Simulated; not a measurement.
**Be2TeS2: from a guess to a relaxed structure**

Where does this trial cell of Be2TeS2 go when cell and atoms are let free?

Method: DFT PBE+D3(BJ), scalar-relativistic, plane waves, PAW.

### 1 Starting point

It takes space group P-4m2 (No. 115, tetragonal). Conventional cell: a = 3.083 Å, b = 3.083 Å, c = 9.819 Å, α = 90.00°, β = 90.00°, γ = 90.00°. Be (site symmetry -4m2) is surrounded by 4 S at 1.94 Å and 4 Be at 2.18 Å. Te (site symmetry -4m2) is surrounded by 4 Te at 3.08 Å. Around S (site symmetry 2mm) lie 4 Be at 1.94 Å.

Structure file:

```cif
data_structure
_symmetry_space_group_name_H-M 'P 1'
_symmetry_Int_Tables_number 1
_cell_length_a 3.0826
_cell_length_b 3.0826
_cell_length_c 9.8190
_cell_angle_alpha 90.000
_cell_angle_beta 90.000
_cell_angle_gamma 90.000
_cell_volume 93.31
loop_
_atom_site_label
_atom_site_type_symbol
_atom_site_fract_x
_atom_site_fract_y
_atom_site_fract_z
_atom_site_occupancy
Be1 Be 0.00000 0.00000 0.00000 1
Be2 Be 0.50000 0.50000 0.00000 1
Te1 Te 0.00000 0.00000 0.50000 1
S1 S 0.50000 0.00000 0.87962 1
S2 S 0.00000 0.50000 0.12038 1
```

Recipe of the guess: two kinds of sheet stacked in turn (P-4m2, No. 115). Its size is a rough estimate.

### 2 The guess as it stands, on a coarse mesh

Contents of input.yaml:

```yaml
crystal:
  lattice:
    - [3.08263308, 0.0, 0.0]
    - [0.0, 3.08263308, 0.0]
    - [0.0, 0.0, 9.81903632]
  atoms:
    - { symbol: Be, position: [0.0, 0.0, 0.0] }
    - { symbol: Be, position: [0.5, 0.5, 0.0] }
    - { symbol: Te, position: [0.0, 0.0, 0.5] }
    - { symbol: S, position: [0.5, 0.0, 0.87961974] }
    - { symbol: S, position: [0.0, 0.5, 0.12038026] }
basis:
  ecutwfc: 420
kpoints:
  mp_grid: { grid: [6, 6, 2] }
hamiltonian:
  xc: pbe
  dispersion: d3bj
scf:
  occupations: { method: gaussian, width: 0.1 }
  lower_state_search: "off"
output:
  forces: true
  stress: true
  eigenvalues: true
```

Command:

```bash
> dft run input.yaml --threads 1 --pin off --max-ram 2048MiB --backend cpu --events-out ev --progress --plain --runs-dir out
```

Log, shortened:

```text
[...]
SCF converged after 7 iterations
Free energy (F): -8973.057504 eV
[...]
E sigma→0 (E₀):  -8973.053854 eV
Entropy (-TS):   -0.007299 eV (-1.460 meV/atom)
Fermi energy:    6.576580 eV
[...]
--- Forces (eV/Å), atoms counted from 1 ---
  atom   1  Be    -0.00000000     0.00000000     0.00000000
  atom   2  Be     0.00000000     0.00000000     0.00000000
  atom   3  Te     0.00000000     0.00000000     0.00000000
  atom   4  S     -0.00000000     0.00000000    -3.31457524
  atom   5  S     -0.00000000     0.00000000     3.31457524
[...]
--- Stress (GPa, compression-positive) ---
       17.354281       0.000000       0.000000
        0.000000      17.354281       0.000000
        0.000000       0.000000      13.024422
  P = ⅓ Tr σ = 15.9110 GPa (159.110 kbar)
--- Band table (eV; the first three rows and the last of 20) ---
  k-point 0: bands = ["-30.6466", "-30.5575", "-30.3811", "-30.3811", "-30.3607", "-9.5551", "-7.4191", "-6.2270", "1.1306", "2.1870", "2.1870", "2.8742", "4.7788", "5.9108", "5.9108", "9.2000", "9.3390", "9.3390", "10.7351", "11.3913", "11.6489"]
[...]
```

Run time: 6.4 s. Hardware: 1 thread of AMD EPYC 7R43 (Zen 3), shared host; peak memory 0.39 GiB.

From the probe: pressure 15.9 GPa, largest force 3.31 eV/Å, gap on this mesh none (metal). A cheap, loose relaxation comes first.

### 3 Coarse relaxation

Edit input.yaml of step 2 so:

```diff
@@ -25 +25,6 @@
   eigenvalues: true
+relax:
+  adjacent_minimum: "off"
+  f_tol: 0.04
+  max_steps: 70
+  cell: { stress_tol: 0.4 }
```

Command:

```bash
> dft run input.yaml --threads 1 --pin off --max-ram 2048MiB --backend cpu --events-out ev --progress --plain --runs-dir out
```

Log:

```text
Warning: RAYON_NUM_THREADS=1 ignored (pool sized by the plan → 1); use --threads N
Engine: dft, x86_64-unknown-linux-gnu
Pseudopotentials: kind: paw
Pseudopotential: Be, paw, valence charge 2, recommended cutoff 420 eV (normal), Be.paw
Pseudopotential: Te, paw, valence charge 16, recommended cutoff 420 eV (normal), Te.paw
Pseudopotential: S, paw, valence charge 6, recommended cutoff 420 eV (normal), S.paw
Functional definition: PBE
  parameter kappa = 0.804
  parameter beta = 0.06672455060314922
  exchange = pbe_x(kappa = kappa, mu = beta*pi^2/3)
  correlation = pbe_c(beta = beta)
Crystal: 5 atoms, lattice volume = 93.307 Å³
Basis set: ecut = 420 eV, 1817 PW (Γ), exchange–correlation on 48×48×144 points (8 copies of the dense FFT grid, shifted against one another)
Bands: 21, of which v1, the nominal top of the filled ones, is band 16 counted from 1 (15 counted from 0)
Symmetry: 8 space group operations
Space group: P-4m2 (ITA 115), of the structure as read, at distance tolerance 4.5e-5 Å
k-points: 20 of 72
Non-local potential: Be, projectors of the file, l = 0: 2, l = 1: 2, l = 2: 1
Non-local potential: Te, projectors of the file, l = 0: 2, l = 1: 2, l = 2: 2, l = 3: 2
Non-local potential: S, projectors of the file, l = 0: 2, l = 1: 2, l = 2: 2
PAW form: soft (Blöchl's): semilocal exchange-correlation on the pseudo side does not see the compensation charge
PAW one-centre angular grid: Be, 110 points (default); XC on 64 Gauss nodes
PAW one-centre angular grid: Te, 590 points (default); XC on 64 Gauss nodes
PAW one-centre angular grid: S, 110 points (default); XC on 64 Gauss nodes
Initial density: superposition of atomic densities (neutral atoms: chi_scale 0, normalization atom), corrected by the library's trained network
Initial wavefunctions: pseudopotential atomic-orbital guess
Functional: x = pbe(κ = 0.804, μ = 0.2195149727645171), c = pbe(β = 0.06672455060314922)
SCF iter   1: F=—  HF=-8973.083897 eV  |F-HF|=—  |Δ(HF+E_count)|=         —  Δρ=4.11e-3  dr2=5.54e-2  ethr=1.77e-3  ⟨swp⟩=7.8  Hψ=2470  notcnv=0
preconditioner: auto → LDOS  [insulator: Δε(μ)=0.146 eV  Ē_g=10.756 eV  σ=0.100 eV  W_gap=0.68  n_scr=18 (ndim 8)  ℏωp=18.0 eV  f_vac=0.063  D(μ)=2.13/eV (n_scr^D=6)  ε∞_Penn≈3.8  β→1.0]
SCF iter   2: F=—  HF=-8973.071454 eV  |F-HF|=—  |Δ(HF+E_count)|=   1.24e-2  Δρ=4.54e-3  dr2=5.43e-2  ethr=1.73e-4  ⟨swp⟩=2.0  Hψ=833  notcnv=0  defer=15
SCF iter   3: F=—  HF=-8973.058952 eV  |F-HF|=—  |Δ(HF+E_count)|=   1.25e-2  Δρ=1.27e-3  dr2=5.84e-3  ethr=1.70e-4  ⟨swp⟩=2.1  Hψ=651  notcnv=0  defer=15
SCF iter   4: F=—  HF=-8973.057596 eV  |F-HF|=—  |Δ(HF+E_count)|=   1.36e-3  Δρ=3.00e-4  dr2=1.20e-4  ethr=1.82e-5  ⟨swp⟩=1.9  Hψ=642  notcnv=0  defer=13
SCF iter   5: F=—  HF=-8973.057614 eV  |F-HF|=—  |Δ(HF+E_count)|=   1.79e-5  Δρ=9.02e-5  dr2=1.12e-5  ethr=3.76e-7  ⟨swp⟩=2.0  Hψ=571  notcnv=0  defer=13
SCF iter   6: F=—  HF=-8973.057503 eV  |F-HF|=—  |Δ(HF+E_count)|=   1.11e-4  Δρ=3.12e-5  dr2=1.03e-6  ethr=3.51e-8  ⟨swp⟩=2.0  Hψ=584  notcnv=0  defer=13
SCF iter   7: F=-8973.057504 eV  HF=-8973.057504 eV  |F-HF|=2.23e-8  |Δ(HF+E_count)|=   7.21e-7  Δρ=5.53e-6  dr2=1.91e-8  ethr=3.13e-10  ⟨swp⟩=7.5  Hψ=2145  notcnv=0
SCF 1 converged in 7 iterations: F = -8973.057504 eV  dr2 = 1.91e-8
relax step   1: F+E_penalty+E_count = -8973.05750361 eV  Δ(F+E_penalty+E_count) = +0.000e0 eV  max|allowed force component| = 3.315e0 eV/Å  Δτ_max = 0.0000 Å  P = +15.911 GPa  Ω = 93.307 Å³  (7 SCF iters, dr2 threshold 1.00e-7 eV, accepted)
Crystal: 5 atoms, lattice volume = 98.972 Å³
Basis set: ecut = 420 eV, 1921 PW (Γ), exchange–correlation on 48×48×144 points (8 copies of the dense FFT grid, shifted against one another)
Initial density: handed on by an earlier stage of this run
Initial wavefunctions: those handed on with the density
iter 1 solved again at ethr=3.58e-4 eV; its pass at ethr=3.10e-3 eV (dr2=1.15e-1 eV) is discarded
SCF iter   1: F=—  HF=-8973.710102 eV  |F-HF|=—  |Δ(HF+E_count)|=         —  Δρ=6.39e-3  dr2=1.20e-1  ethr=3.58e-4  ⟨swp⟩=1.0  Hψ=2569  notcnv=0
preconditioner: auto → LDOS  [insulator: Δε(μ)=0.179 eV  Ē_g=10.355 eV  σ=0.100 eV  W_gap=0.71  n_scr=18 (ndim 8)  ℏωp=17.5 eV  f_vac=0.061  D(μ)=1.51/eV (n_scr^D=4)  ε∞_Penn≈3.9  β→1.0]
SCF iter   2: F=—  HF=-8973.786365 eV  |F-HF|=—  |Δ(HF+E_count)|=   7.63e-2  Δρ=1.02e-2  dr2=4.01e-1  ethr=3.58e-4  ⟨swp⟩=3.4  Hψ=988  notcnv=0  defer=2  recentre
SCF iter   3: F=—  HF=-8973.678717 eV  |F-HF|=—  |Δ(HF+E_count)|=   1.08e-1  Δρ=1.42e-3  dr2=4.75e-3  ethr=3.58e-4  ⟨swp⟩=3.0  Hψ=869  notcnv=0  defer=14
SCF iter   4: F=—  HF=-8973.677672 eV  |F-HF|=—  |Δ(HF+E_count)|=   1.05e-3  Δρ=2.22e-4  dr2=6.67e-5  ethr=1.48e-5  ⟨swp⟩=2.0  Hψ=551  notcnv=0  defer=14
SCF iter   5: F=—  HF=-8973.677670 eV  |F-HF|=—  |Δ(HF+E_count)|=   2.49e-6  Δρ=8.44e-5  dr2=7.60e-6  ethr=2.08e-7  ⟨swp⟩=2.0  Hψ=633  notcnv=0  defer=14
SCF iter   6: F=-8973.677674 eV  HF=-8973.677674 eV  |F-HF|=1.38e-7  |Δ(HF+E_count)|=   4.67e-6  Δρ=2.26e-5  dr2=4.64e-7  ethr=1.56e-9  ⟨swp⟩=8.3  Hψ=2273  notcnv=0
SCF 2 converged in 6 iterations: F = -8973.677674 eV  dr2 = 4.64e-7
relax step   2: F+E_penalty+E_count = -8973.67767435 eV  Δ(F+E_penalty+E_count) = -6.202e-1 eV  max|allowed force component| = 1.895e0 eV/Å  Δτ_max = 0.0336 Å  P = +7.595 GPa  Ω = 98.972 Å³  energy of the carried Pulay correction = -5.649e-4 eV  (6 SCF iters, dr2 threshold 5.00e-7 eV, accepted)
Crystal: 5 atoms, lattice volume = 104.126 Å³
Basis set: ecut = 420 eV, 2057 PW (Γ), exchange–correlation on 48×48×144 points (8 copies of the dense FFT grid, shifted against one another)
iter 1 solved again at ethr=2.69e-4 eV; its pass at ethr=3.10e-3 eV (dr2=8.62e-2 eV) is discarded
SCF iter   1: F=—  HF=-8973.945653 eV  |F-HF|=—  |Δ(HF+E_count)|=         —  Δρ=5.27e-3  dr2=8.83e-2  ethr=2.69e-4  ⟨swp⟩=1.0  Hψ=2554  notcnv=0
preconditioner: auto → LDOS  [insulator: Δε(μ)=0.186 eV  Ē_g=10.064 eV  σ=0.100 eV  W_gap=0.70  n_scr=18 (ndim 8)  ℏωp=17.1 eV  f_vac=0.062  D(μ)=1.34/eV (n_scr^D=4)  ε∞_Penn≈3.9  β→1.0]
SCF iter   2: F=—  HF=-8974.009574 eV  |F-HF|=—  |Δ(HF+E_count)|=   6.39e-2  Δρ=8.77e-3  dr2=3.31e-1  ethr=2.69e-4  ⟨swp⟩=3.1  Hψ=978  notcnv=0  defer=1  recentre
SCF iter   3: F=—  HF=-8973.922778 eV  |F-HF|=—  |Δ(HF+E_count)|=   8.68e-2  Δρ=1.30e-3  dr2=4.40e-3  ethr=2.69e-4  ⟨swp⟩=2.9  Hψ=860  notcnv=0  defer=14
SCF iter   4: F=—  HF=-8973.921763 eV  |F-HF|=—  |Δ(HF+E_count)|=   1.02e-3  Δρ=1.63e-4  dr2=3.54e-5  ethr=1.38e-5  ⟨swp⟩=2.0  Hψ=548  notcnv=0  defer=14
SCF iter   5: F=—  HF=-8973.921748 eV  |F-HF|=—  |Δ(HF+E_count)|=   1.51e-5  Δρ=5.54e-5  dr2=3.38e-6  ethr=1.10e-7  ⟨swp⟩=2.0  Hψ=633  notcnv=0  defer=14
SCF iter   6: F=-8973.921750 eV  HF=-8973.921749 eV  |F-HF|=1.40e-7  |Δ(HF+E_count)|=   1.79e-6  Δρ=1.52e-5  dr2=2.49e-7  ethr=1.56e-9  ⟨swp⟩=9.8  Hψ=2050  notcnv=0
SCF 3 converged in 6 iterations: F = -8973.921750 eV  dr2 = 2.49e-7
relax step   3: F+E_penalty+E_count = -8973.92174963 eV  Δ(F+E_penalty+E_count) = -2.441e-1 eV  max|allowed force component| = 3.588e-1 eV/Å  Δτ_max = 0.0456 Å  P = +1.657 GPa  Ω = 104.126 Å³  energy of the carried Pulay correction = -1.051e-3 eV  (6 SCF iters, dr2 threshold 5.00e-7 eV, accepted)
Crystal: 5 atoms, lattice volume = 106.126 Å³
Basis set: ecut = 420 eV, 2113 PW (Γ), exchange–correlation on 48×48×144 points (8 copies of the dense FFT grid, shifted against one another)
iter 1 solved again at ethr=2.71e-5 eV; its pass at ethr=3.10e-3 eV (dr2=8.68e-3 eV) is discarded
SCF iter   1: F=—  HF=-8973.937744 eV  |F-HF|=—  |Δ(HF+E_count)|=         —  Δρ=1.46e-3  dr2=8.32e-3  ethr=2.71e-5  ⟨swp⟩=1.9  Hψ=2374  notcnv=0
preconditioner: auto → LDOS  [insulator: Δε(μ)=0.190 eV  Ē_g=9.986 eV  σ=0.100 eV  W_gap=0.70  n_scr=18 (ndim 8)  ℏωp=16.9 eV  f_vac=0.062  D(μ)=1.30/eV (n_scr^D=4)  ε∞_Penn≈3.9  β→1.0]
SCF iter   2: F=—  HF=-8973.944442 eV  |F-HF|=—  |Δ(HF+E_count)|=   6.70e-3  Δρ=2.75e-3  dr2=3.42e-2  ethr=2.60e-5  ⟨swp⟩=3.0  Hψ=788  notcnv=0  recentre
SCF iter   3: F=—  HF=-8973.935601 eV  |F-HF|=—  |Δ(HF+E_count)|=   8.84e-3  Δρ=3.31e-4  dr2=3.24e-4  ethr=2.60e-5  ⟨swp⟩=2.2  Hψ=698  notcnv=0
SCF iter   4: F=—  HF=-8973.935510 eV  |F-HF|=—  |Δ(HF+E_count)|=   9.09e-5  Δρ=5.31e-5  dr2=4.57e-6  ethr=1.01e-6  ⟨swp⟩=2.0  Hψ=585  notcnv=0
SCF iter   5: F=-8973.935510 eV  HF=-8973.935510 eV  |F-HF|=1.57e-7  |Δ(HF+E_count)|=   9.44e-8  Δρ=1.85e-5  dr2=4.31e-7  ethr=1.56e-9  ⟨swp⟩=9.3  Hψ=2235  notcnv=0
SCF 4 converged in 5 iterations: F = -8973.935510 eV  dr2 = 4.31e-7
relax step   4: F+E_penalty+E_count = -8973.93550989 eV  Δ(F+E_penalty+E_count) = -1.376e-2 eV  max|allowed force component| = 3.764e-2 eV/Å  Δτ_max = 0.0056 Å  P = +0.233 GPa  Ω = 106.126 Å³  energy of the carried Pulay correction = -1.233e-3 eV  (5 SCF iters, dr2 threshold 5.00e-7 eV, accepted)
Initial wavefunctions: pseudopotential atomic-orbital guess (no wavefunctions were taken with the density)
iter 1 solved again at ethr=3.03e-6 eV; its pass at ethr=3.10e-3 eV (dr2=9.70e-4 eV) is discarded
SCF iter   1: F=—  HF=-8973.935657 eV  |F-HF|=—  |Δ(HF+E_count)|=         —  Δρ=2.56e-4  dr2=2.67e-6  ethr=3.03e-6  ⟨swp⟩=2.8  Hψ=3331  notcnv=0
eigensolver tolerance schedule: the retry pair's looser diagonalisation over-reported the residual by 362.37 of it (diagonalisation noise at 0.55 of the residual, at the tolerance the schedule requests for it); recorded, not acted on — ethr = c·dr2/N_el stays at c = 1.0e-1
preconditioner: auto → LDOS  [insulator: Δε(μ)=0.191 eV  Ē_g=9.990 eV  σ=0.100 eV  W_gap=0.70  n_scr=18 (ndim 8)  ℏωp=16.9 eV  f_vac=0.060  D(μ)=1.29/eV (n_scr^D=4)  ε∞_Penn≈3.9  β→1.0]
SCF iter   2: F=—  HF=-8973.937351 eV  |F-HF|=—  |Δ(HF+E_count)|=   1.69e-3  Δρ=2.22e-5  dr2=1.17e-6  ethr=8.35e-9  ⟨swp⟩=2.5  Hψ=779  notcnv=0
SCF iter   3: F=—  HF=-8973.937350 eV  |F-HF|=—  |Δ(HF+E_count)|=   7.35e-7  Δρ=1.93e-5  dr2=1.43e-6  ethr=3.66e-9  ⟨swp⟩=2.0  Hψ=735  notcnv=0
SCF iter   4: F=—  HF=-8973.937351 eV  |F-HF|=—  |Δ(HF+E_count)|=   4.42e-7  Δρ=6.25e-6  dr2=1.33e-7  ethr=3.66e-9  ⟨swp⟩=2.0  Hψ=538  notcnv=0
SCF iter   5: F=—  HF=-8973.937351 eV  |F-HF|=—  |Δ(HF+E_count)|=   1.91e-8  Δρ=2.30e-6  dr2=1.62e-8  ethr=4.14e-10  ⟨swp⟩=2.8  Hψ=745  notcnv=0
SCF iter   6: F=-8973.937351 eV  HF=-8973.937351 eV  |F-HF|=2.89e-10  |Δ(HF+E_count)|=   2.70e-9  Δρ=5.54e-7  dr2=6.28e-10  ethr=1.00e-11  ⟨swp⟩=3.9  Hψ=1796  notcnv=0
SCF 5 converged in 6 iterations: F = -8973.937351 eV  dr2 = 6.28e-10
relax step   5: F+E_penalty+E_count = -8973.93735078 eV  Δ(F+E_penalty+E_count) = -1.841e-3 eV  max|allowed force component| = 3.749e-2 eV/Å  Δτ_max = 0.0000 Å  P = +0.249 GPa  Ω = 106.126 Å³  stress off target by 2.53e-1 GPa  SCF on the basis re-selected at this cell (its energy is not comparable with the rows above)  (6 SCF iters)
basis re-selected at this cell: Δ(F+E_penalty+E_count) = -1.841e-3 eV, ΔP = +0.016 GPa vs the last step (what re-selecting the basis moved, of the pressure what is left beyond the Pulay correction that the steps carried, after the strain that the cell walked since its last selection, with what the two solves' SCF thresholds leave and, on support functions, any second-order correction that the steps lacked; it is no measure of the basis error at this ecutwfc). This SCF's stress stands 2.53e-1 GPa from its target on what of the cell is left free (relax.cell.stress_tol is 4.00e-1 GPa) and its largest allowed force component is 3.75e-2 eV/Å (relax.f_tol is 4.00e-2 eV/Å): within both
SCF converged after 6 iterations
Free energy (F): -8973.937351 eV
Harris-Foulkes:  -8973.937351 eV  (|F-HF|=2.89e-10)
Internal energy: -8973.930888 eV  (E = F + TS)
E sigma→0 (E₀):  -8973.934119 eV
Entropy (-TS):   -0.006463 eV (-1.293 meV/atom)
Fermi energy:    5.055996 eV
--- Per-component energies (eV) ---
  E_band       = -332.072489
  E_kinetic    = 437.741668
  E_local      = -2016.364985  (includes V_loc(G=0)·N_el)
  E_nonlocal   = -243.756942
  E_hartree    = 1101.910946
  E_xc         = -358.328982
  E_vxc        = -320.804641  (∫ρ·V_xc dr)
  E_paw        = -5982.152812  (= ΣΔE_a)
  E_vpaw       = -392.709467  (= ΣTr[D̂ρ^β])
  E_aug_tail   = -0.000183  (compensation charges beyond the density's cutoff)
  E_ewald      = -1911.565032
  E_disp       = -1.414566  (pairwise vdW)
  E_smearing   = -0.006463  (= −TS)
  E_closure    = 0.000000  (closes the sum)
  Σ components = -8973.937351   (vs F -8973.937351, Δ=0.00e0)
--- Forces (eV/Å), atoms counted from 1 ---
  atom   1  Be     0.00000000    -0.00000000     0.00000000
  atom   2  Be    -0.00000000     0.00000000    -0.00000000
  atom   3  Te     0.00000000    -0.00000000     0.00000000
  atom   4  S     -0.00000000     0.00000000    -0.03749102
  atom   5  S     -0.00000000     0.00000000     0.03749102
  max |Σ_I F_I| component: 8.69e-18 eV/Å
--- Stress (GPa, compression-positive) ---
        0.253299       0.000000       0.000000
        0.000000       0.253299       0.000000
        0.000000       0.000000       0.241267
  P = ⅓ Tr σ = 0.2493 GPa (2.493 kbar)
--- Band table (eV; the first three rows and the last of 20) ---
  k-point 0: bands = ["-31.9250", "-31.8861", "-31.6892", "-31.6892", "-31.6418", "-9.7184", "-8.0668", "-6.7571", "0.1768", "1.4152", "1.4152", "1.9559", "3.9031", "4.2953", "4.2953", "7.1380", "7.1380", "7.8744", "9.5116", "9.6837", "10.0109"]
  k-point 1: bands = ["-31.9250", "-31.8861", "-31.6892", "-31.6892", "-31.6418", "-9.7170", "-8.0757", "-6.7439", "0.0021", "1.4154", "1.4154", "2.8067", "3.0987", "4.2936", "4.2936", "7.1446", "7.1446", "7.8261", "9.5062", "9.6906", "11.0174"]
  k-point 2: bands = ["-31.9170", "-31.8888", "-31.6920", "-31.6890", "-31.6386", "-9.4969", "-7.9624", "-6.4697", "0.1323", "0.2510", "1.6749", "2.3626", "2.9718", "4.0517", "4.2766", "4.9050", "7.3837", "8.6855", "10.0624", "10.4730", "10.8889"]
  k-point 19: bands = ["-31.9085", "-31.8591", "-31.6995", "-31.6995", "-31.6176", "-7.4525", "-7.4525", "-3.6981", "-0.6981", "-0.6945", "0.8234", "0.8267", "1.2553", "1.2553", "2.1644", "2.1644", "5.5769", "8.3323", "8.3323", "8.9608", "10.4177"]
--- Relaxed structure (4 steps of the walk, 4 accepted, 1 SCFs on fresh bases) ---
  F+E_penalty+E_count = -8973.93735078 eV   max|allowed force component| = 3.749e-2 eV/Å   (the final SCF, on the basis selected at the relaxed cell)
  cell:  # Å, volume = 106.1256 Å³
    - [3.2851050629806475, -1.308955277125421e-34, -1.308955277125421e-34]
    - [-1.308955277125421e-34, 3.2851050629806475, 0.0]
    - [-4.169383469845258e-34, 0.0, 9.83380461889598]
  atoms:
    - { symbol: Be, position: [1.0004094692483029e-33, -8.235288058038276e-84, 1.5900248023312397e-19] }
    - { symbol: Be, position: [0.5, 0.5, 1.5900248023312397e-19] }
    - { symbol: Te, position: [-6.239868586490196e-34, 5.662313348414832e-84, 0.5] }
    - { symbol: S, position: [0.5, -2.6727647100921956e-51, 0.8709761512187322] }
    - { symbol: S, position: [1.437746942143736e-33, 0.5, 0.1290238487812681] }
```

It took 28 s on 1 thread of AMD EPYC 7R43 (Zen 3), shared host; peak memory 0.41 GiB.

The steps of the relaxation:

| step | E - E(step 1) (eV/cell) | largest force component (eV/Å) | pressure (GPa) | volume (Å³) |
| --- | --- | --- | --- | --- |
| 1 | 0.0000 | 3.3146 | 15.91 | 93.31 |
| 2 | -0.6202 | 1.8954 | 7.60 | 98.97 |
| 3 | -0.8642 | 0.3588 | 1.66 | 104.13 |
| 4 | -0.8780 | 0.0376 | 0.23 | 106.13 |
| 5 | -0.8798 | 0.0375 | 0.25 | 106.13 |

Step 1 is the start. Step 5 repeats the geometry before it on a plane-wave basis chosen anew for that cell, so its energy need not be comparable with the rows above.

|  | before | after | change |
| --- | --- | --- | --- |
| a (Å) | 3.083 | 3.285 | +6.6 % |
| b (Å) | 3.083 | 3.285 | +6.6 % |
| c (Å) | 9.819 | 9.834 | +0.2 % |
| volume (Å³/atom) | 18.66 | 21.23 | +13.7 % |
| shortest distance (Å) | 1.942 | 2.076 | +6.9 % |
| space group (0.01 Å) | P-4m2 | P-4m2 | same |

The run keeps the 8 symmetry operations of the start, so it could not have lowered the symmetry.

[end of part 1 of 2]
